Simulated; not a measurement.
# BeZnSe2 (ordered alloy on zincblende lattice): optics inputs, tried as typed

Aim: run 2 optics inputs for BeZnSe2 (ordered alloy on zincblende lattice) as typed, and read from each log whether it ends well.

Program: an electronic-structure code. Level of theory: plane waves, PAW; the settings change from run to run, as each input shows. These are calculated values, not measurements.

5 further runs of the same task are left out: 4 that didn't finish, 1 set aside as unsound or not needed.

## 1. The system as given

It takes space group R3m (No. 160, trigonal). Conventional cell: a = 3.830 Å, b = 3.830 Å, c = 18.845 Å, α = 90.00°, β = 90.00°, γ = 120.00°. Around Be (site symmetry 3m) lie 4 Se at 2.22 to 2.32 Å. Around Zn (site symmetry 3m) lie 4 Se at 2.40 to 2.44 Å. Se (site symmetry 3m) has 3 Be at 2.32 Å and 1 Zn at 2.44 Å as nearest neighbours. Se (site symmetry 3m) has 1 Be at 2.22 Å and 3 Zn at 2.40 Å as nearest neighbours.

As a file:

```xyz
4
Lattice="1.9151 1.1057 6.2816 -1.9151 1.1057 6.2816 0.0000 -2.2114 6.2816" Properties=species:S:1:pos:R:3 pbc="T T T"
Be    1.9151    1.1057    6.2767
Zn    0.0000    0.0000    9.4001
Se    0.0000    0.0000    6.9633
Se    0.0000    0.0000   16.6198
```

Cell and atoms come from an earlier r2SCAN relaxation.

## 2. Run 1

Contents of input.yaml:

```yaml
crystal:
  lattice:
    - [1.9151172175, 1.105693441, 6.2815836757]
    - [-1.9151172175, 1.105693441, 6.2815836757]
    - [0.0, -2.211386882, 6.2815836757]
  atoms:
    - { symbol: Be, position: [0.9997424208, -0.0002575792, -0.0002575792] }
    - { symbol: Zn, position: [0.4988192232, 0.4988192232, 0.4988192232] }
    - { symbol: Se, position: [0.3695082266, 0.3695082266, 0.3695082266] }
    - { symbol: Se, position: [0.8819301295, 0.8819301295, 0.8819301295] }
kpoints:
  mp_grid: { grid: [8, 8, 8] }
hamiltonian:
  xc: pbe
scf:
  occupations: { method: fixed }
magnetization:
  noncollinear: true
  spin_orbit: true
output:
  optics: { e_range: [0, 15], de: 0.05, sigma: 0.1, bands: auto }
```

Command:

```sh
$ dft run input.yaml --threads 4 --pin off --max-ram 3686MiB --backend cpu --events-out ev --progress --plain --runs-dir out
```

The log of the run:

```text
Warning: RAYON_NUM_THREADS=4 ignored (pool sized by the plan → 4); use --threads N
basis.fft_grid_basis auto: the FFT boxes are laid along the combinations [[1, 0, -1], [0, 1, -1], [0, 0, 1]] of the cell's own vectors, 3.830, 3.830 and 6.659 Å long. The dense box has 27×27×45 points. Along the cell's own vectors, as sized, it would have 45×45×45, 2.78 times as many. Of the 6 symmetry operations that the crystal satisfies within crystal.symmetry.tolerance (time reversal apart; of a slab, those that keep its plane) the dense box along the cell's own vectors carries 6, and the one as laid loses 4 of those. basis.fft_grid_basis: typed keeps the cell's own vectors: state it where this run's energies or levels are differenced outside the engine with another run's, or held beside a run that keeps those vectors.
Engine: dft, aarch64-unknown-linux-gnu
Pseudopotentials: kind: paw_fr
Pseudopotential: Be, paw_fr, valence charge 2, recommended cutoff 420 eV (normal), Be.paw#standard-fr
Pseudopotential: Zn, paw_fr, valence charge 12, recommended cutoff 420 eV (normal), Zn.paw#standard-fr
Pseudopotential: Se, paw_fr, valence charge 16, recommended cutoff 420 eV (normal), Se.paw#standard-fr
Functional definition: PBE
  parameter kappa = 0.804
  parameter beta = 0.06672455060314922
  exchange = pbe_x(kappa = kappa, mu = beta*pi^2/3)
  correlation = pbe_c(beta = beta)
non-collinear run that drives no moment, with spin-orbit: no starting moment large enough to seed its density (crystal.atoms[].spin), no starting occupations that ask for one, no magnetisation constraint and no magnetic field, so the semilocal B_xc is pinned to zero
Crystal: 4 atoms, lattice volume = 79.809 Å³
Basis set: ecut = 420 eV, 1527 PW (Γ), FFT grids on a1−a3, a2−a3, a3
Bands: 56, of which v1, the nominal top of the filled ones, is band 46 counted from 1 (45 counted from 0)
Symmetry: 6 space group operations + 6 with time reversal
Magnetic group: BNS 160.66 (UNI 1296), of the structure as read, at distance tolerance 4.3e-5 Å
k-points: 65 of 512 (time reversal used)
Projection manifold: j_resolved (fully-relativistic pseudo-atomic orbitals)
Non-local potential: Be, projectors of the file, l = 0: 2, l = 1: 4, l = 2: 2
Non-local potential: Zn, projectors of the file, l = 0: 2, l = 1: 4, l = 2: 6, l = 3: 2
Non-local potential: Se, projectors of the file, l = 0: 2, l = 1: 4, l = 2: 6, l = 3: 2
PAW form: soft (Blöchl's): semilocal exchange-correlation on the pseudo side does not see the compensation charge
PAW one-centre angular grid: Be, 110 points (default); XC on 64 Gauss nodes
PAW one-centre angular grid: Zn, 590 points (default); XC on 64 Gauss nodes
PAW one-centre angular grid: Se, 590 points (default); XC on 96 Gauss nodes
Initial density: superposition of atomic densities (chi_scale 0.1, normalization cell, long waves kept (reshape's long-wave potential 0.16 eV rms))
Initial wavefunctions: pseudopotential atomic-orbital guess
Functional: x = pbe(κ = 0.804, μ = 0.2195149727645171), c = pbe(β = 0.06672455060314922)
SCF iter   1: F=—  HF=-14353.789884 eV  |F-HF|=—  |Δ(HF+E_count)|=         —  Δρ=5.59e-2  dr2=1.95e0  dr2_m=0.00e0 (ungated)  ethr=3.10e-3  |M|=0.00e0 ∫|m|=0.00e0 μB  |m|>n=0.0e0 m-floor=0.0e0 τ_xc=0.0e0  β_m=0.30  ⟨swp⟩=7.9  Hψ=16338  notcnv=0  defer=376
preconditioner: auto → Resta (q_TF=auto, 2.489 Å⁻¹)  ε∞=4.1  [insulator: Δε(μ)=2.042 eV  Ē_g=12.075 eV  n_scr=22 (ndim 8)  ℏωp=21.2 eV  f_vac=0.003  ε∞_Penn≈4.1]
spin=Noncollinear: Resta preconditioning applied to the charge; magnetization (m_x, m_y, m_z) channels mix plain (no charge-response kernel on spin).
SCF iter   2: F=—  HF=-14353.361786 eV  |F-HF|=—  |Δ(HF+E_count)|=   4.28e-1  Δρ=3.01e-2  dr2=6.57e-1  dr2_m=0.00e0 (ungated)  ethr=3.10e-3  |M|=0.00e0 ∫|m|=0.00e0 μB  |m|>n=0.0e0 m-floor=0.0e0 τ_xc=0.0e0  β_m=0.44  ⟨swp⟩=2.0  Hψ=5973  notcnv=0  defer=352
SCF iter   3: F=—  HF=-14353.185006 eV  |F-HF|=—  |Δ(HF+E_count)|=   1.77e-1  Δρ=1.21e-2  dr2=1.25e-1  dr2_m=0.00e0 (ungated)  ethr=1.43e-3  |M|=0.00e0 ∫|m|=0.00e0 μB  |m|>n=0.0e0 m-floor=0.0e0 τ_xc=0.0e0  β_m=0.53  ⟨swp⟩=2.6  Hψ=4686  notcnv=0  defer=381
SCF iter   4: F=—  HF=-14353.165423 eV  |F-HF|=—  |Δ(HF+E_count)|=   1.96e-2  Δρ=3.99e-3  dr2=1.22e-2  dr2_m=0.00e0 (ungated)  ethr=2.71e-4  |M|=0.00e0 ∫|m|=0.00e0 μB  |m|>n=0.0e0 m-floor=0.0e0 τ_xc=0.0e0  β_m=0.77  ⟨swp⟩=3.2  Hψ=5650  notcnv=0  defer=390
SCF iter   5: F=—  HF=-14353.169847 eV  |F-HF|=—  |Δ(HF+E_count)|=   4.42e-3  Δρ=7.27e-4  dr2=7.23e-4  dr2_m=0.00e0 (ungated)  ethr=2.65e-5  |M|=0.00e0 ∫|m|=0.00e0 μB  |m|>n=0.0e0 m-floor=0.0e0 τ_xc=0.0e0  β_m=0.70  ⟨swp⟩=3.0  Hψ=5803  notcnv=0  defer=390
SCF iter   6: F=—  HF=-14353.169826 eV  |F-HF|=—  |Δ(HF+E_count)|=   2.18e-5  Δρ=3.69e-4  dr2=1.22e-4  dr2_m=0.00e0 (ungated)  ethr=1.57e-6  |M|=0.00e0 ∫|m|=0.00e0 μB  |m|>n=0.0e0 m-floor=0.0e0 τ_xc=0.0e0  β_m=0.80  ⟨swp⟩=2.1  Hψ=6618  notcnv=0  defer=390
SCF iter   7: F=—  HF=-14353.170037 eV  |F-HF|=—  |Δ(HF+E_count)|=   2.11e-4  Δρ=1.58e-4  dr2=2.25e-5  dr2_m=0.00e0 (ungated)  ethr=2.65e-7  |M|=0.00e0 ∫|m|=0.00e0 μB  |m|>n=0.0e0 m-floor=0.0e0 τ_xc=0.0e0  β_m=0.90  ⟨swp⟩=2.0  Hψ=6581  notcnv=0  defer=390
SCF iter   8: F=—  HF=-14353.170077 eV  |F-HF|=—  |Δ(HF+E_count)|=   4.02e-5  Δρ=3.60e-5  dr2=7.57e-7  dr2_m=0.00e0 (ungated)  ethr=4.89e-8  |M|=0.00e0 ∫|m|=0.00e0 μB  |m|>n=0.0e0 m-floor=0.0e0 τ_xc=0.0e0  β_m=0.95  ⟨swp⟩=2.0  Hψ=5090  notcnv=0  defer=384
SCF iter   9: F=—  HF=-14353.170079 eV  |F-HF|=—  |Δ(HF+E_count)|=   1.62e-6  Δρ=7.58e-6  dr2=7.91e-8  dr2_m=0.00e0 (ungated)  ethr=1.65e-9  |M|=0.00e0 ∫|m|=0.00e0 μB  |m|>n=0.0e0 m-floor=0.0e0 τ_xc=0.0e0  β_m=0.97  ⟨swp⟩=2.0  Hψ=5151  notcnv=0  defer=370
SCF iter  10: F=—  HF=-14353.170079 eV  |F-HF|=—  |Δ(HF+E_count)|=   8.64e-8  Δρ=4.43e-6  dr2=1.23e-8  dr2_m=0.00e0 (ungated)  ethr=1.72e-10  |M|=0.00e0 ∫|m|=0.00e0 μB  |m|>n=0.0e0 m-floor=0.0e0 τ_xc=0.0e0  β_m=0.88  ⟨swp⟩=2.0  Hψ=4964  notcnv=0  defer=370
SCF iter  11: F=—  HF=-14353.170079 eV  |F-HF|=—  |Δ(HF+E_count)|=   3.49e-9  Δρ=4.46e-6  dr2=9.15e-9  dr2_m=0.00e0 (ungated)  ethr=2.67e-11  |M|=0.00e0 ∫|m|=0.00e0 μB  |m|>n=0.0e0 m-floor=0.0e0 τ_xc=0.0e0  β_m=0.74  ⟨swp⟩=2.6  Hψ=6132  notcnv=0  defer=370
SCF iter  12: F=—  HF=-14353.170079 eV  |F-HF|=—  |Δ(HF+E_count)|=   1.79e-9  Δρ=1.48e-6  dr2=1.25e-9  dr2_m=0.00e0 (ungated)  ethr=1.99e-11  |M|=0.00e0 ∫|m|=0.00e0 μB  |m|>n=0.0e0 m-floor=0.0e0 τ_xc=0.0e0  β_m=0.87  ⟨swp⟩=2.0  Hψ=4554  notcnv=0  defer=370
SCF iter  13: F=—  HF=-14353.170079 eV  |F-HF|=—  |Δ(HF+E_count)|=  3.82e-10  Δρ=4.81e-7  dr2=1.43e-10  dr2_m=0.00e0 (ungated)  ethr=2.72e-12  |M|=0.00e0 ∫|m|=0.00e0 μB  |m|>n=0.0e0 m-floor=0.0e0 τ_xc=0.0e0  β_m=0.74  ⟨swp⟩=2.0  Hψ=6084  notcnv=0  defer=370
SCF iter  14: F=-14353.170079 eV  HF=-14353.170079 eV  |F-HF|=5.46e-12  |Δ(HF+E_count)|=  1.46e-11  Δρ=9.33e-8  dr2=6.87e-12  dr2_m=0.00e0 (ungated)  ethr=1.00e-12  |M|=0.00e0 ∫|m|=0.00e0 μB  |m|>n=0.0e0 m-floor=0.0e0 τ_xc=0.0e0  ⟨swp⟩=10.4  Hψ=19802  notcnv=0
SCF 1 converged in 14 iterations: F = -14353.170079 eV  dr2 = 6.87e-12
NSCF: frozen V_eff on 65 k-points
```

It took 4 min on 4 threads of Arm Neoverse N1, shared host.

The run hit its time limit.

## 3. Run 2

Edit input.yaml of step 2 so:

```diff
@@ -11,11 +11,14 @@
 kpoints:
-  mp_grid: { grid: [8, 8, 8] }
+  mp_grid: { grid: [6, 6, 6] }
 hamiltonian:
-  xc: pbe
+  xc: pbesol
 scf:
   occupations: { method: fixed }
-magnetization:
-  noncollinear: true
-  spin_orbit: true
 output:
-  optics: { e_range: [0, 15], de: 0.05, sigma: 0.1, bands: auto }
+  optics:
+    e_range: [2, 20]
+    de: 0.05
+    sigma: -0.1
+    scissors: 1.5
+    scheme: fermi_dirac
+    bands: scf
```

Command:

```sh
$ dft run input.yaml --threads 4 --pin off --max-ram 3686MiB --backend cpu --events-out ev --progress --plain --runs-dir out
```

The log of the run:

```text
Error: invalid value for `output.optics.sigma`: must be finite and > 0; got -0.1 eV
```

Wall time 0.15 s (4 threads of Arm Neoverse N1, shared host); peak memory 0.11 GiB.

**Diagnosis.** Refused before any calculation. The broadening is negative. Cure: type a small positive width, such as 0.1 eV.

## 4. Summary

```tsv
run	settings	ended	fault	time
1	PBE with spin-orbit coupling, 8×8×8, gaussian width 0.1 eV, scissors 0 eV	out of time		4 min
2	PBEsol, 6×6×6, fermi-dirac width -0.1 eV, scissors 1.5 eV	refused	the broadening is negative	0.15 s
```

**Reading.** 1 out of time, 1 refused. No run passed without a fault or warning, so no result is quoted.
